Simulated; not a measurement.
# CsSe2I6: a trial structure relaxed, part 3 of 3

The task: take a trial cell of CsSe2I6 to zero force and stress.

DFT PBE, scalar-relativistic, plane waves, PAW.

**5. A run with other settings**

input.yaml reads:

```yaml
crystal:
  lattice:
    - [0.0, 5.9248537295, 5.9248537295]
    - [5.9248537295, 0.0, 5.9248537295]
    - [5.9248537295, 5.9248537295, 0.0]
  atoms:
    - { symbol: CSx, position: [0.0, 0.0, 0.0] }
    - { symbol: Se, position: [0.25, 0.25, 0.25] }
    - { symbol: Se, position: [0.75, 0.75, 0.75] }
    - { symbol: I, position: [0.7067901166, 0.2932098834, 0.2932098834] }
    - { symbol: I, position: [0.2932098834, 0.7067901166, 0.2932098834] }
    - { symbol: I, position: [0.2932098834, 0.7067901166, 0.7067901166] }
    - { symbol: I, position: [0.7067901166, 0.2932098834, 0.7067901166] }
    - { symbol: I, position: [0.2932098834, 0.2932098834, 0.7067901166] }
    - { symbol: I, position: [0.7067901166, 0.7067901166, 0.2932098834] }
basis:
  ecutwfc: 420
kpoints:
  mp_grid: { grid: [6, 6, 6] }
hamiltonian:
  xc: pbe
scf:
  occupations: { method: gaussian, width: 0.1 }
  max_iter: 100
output:
  forces: true
  eigenvalues: true
  stress: true
```

Started as:

```sh
$ dft run input.yaml --threads 1 --pin off --max-ram 2048MiB --backend cpu --events-out ev --progress --plain --runs-dir out
```

Log:

```text
Error: YAML parse error: error: line 7 column 17: `CSx` is not an element symbol (H … Og, case-exact)
 --> <input>:7:17
  |
5 |     - [5.9248537295, 5.9248537295, 0.0]
6 |   atoms:
7 |     - { symbol: CSx, position: [0.0, 0.0, 0.0] }
  |                 ^ `CSx` is not an element symbol (H … Og, case-exact)
8 |     - { symbol: Se, position: [0.25, 0.25, 0.25] }
9 |     - { symbol: Se, position: [0.75, 0.75, 0.75] }
  |
```

It took 0.02 s on 1 thread of Arm Neoverse V2, shared host; peak memory 0.02 GiB.

**6. What went wrong**

Nothing was computed: the input was turned down at the start. Its message: «line 7 column 17: `CSx` is not an element symbol (H … Og, case-exact)»

One of the atoms is labelled with something that isn't a chemical symbol in the accepted spelling.

Fix: write the element's symbol correctly.

**7. Summary of results**

This closing draws on all 3 parts. Changes of volume or cell count from the first structure of part 1.

| quantity | value |
| --- | --- |
| symmetry at the end (tolerance 0.05 Å) | space group Fm-3m (No. 225) |
| conventional cell | a = 11.850 Å, b = 11.850 Å, c = 11.850 Å, α = 90.00°, β = 90.00°, γ = 90.00° |
| volume | 46.22 Å³/atom |
| energy over the elements | +0.65 eV/atom |
| gap on the mesh | none (metal) |

In words: The space group Fm-3m (No. 225) is kept, and the volume per atom grows by 18.2 % from the first guess. With a positive formation energy it can't be a ground state. No finished test with a distortion of lower symmetry is shown, so the end may be a saddle point. Spin-orbit coupling is left out for I. Spin polarisation is off in the runs that give these values; a magnetic solution could lie lower.
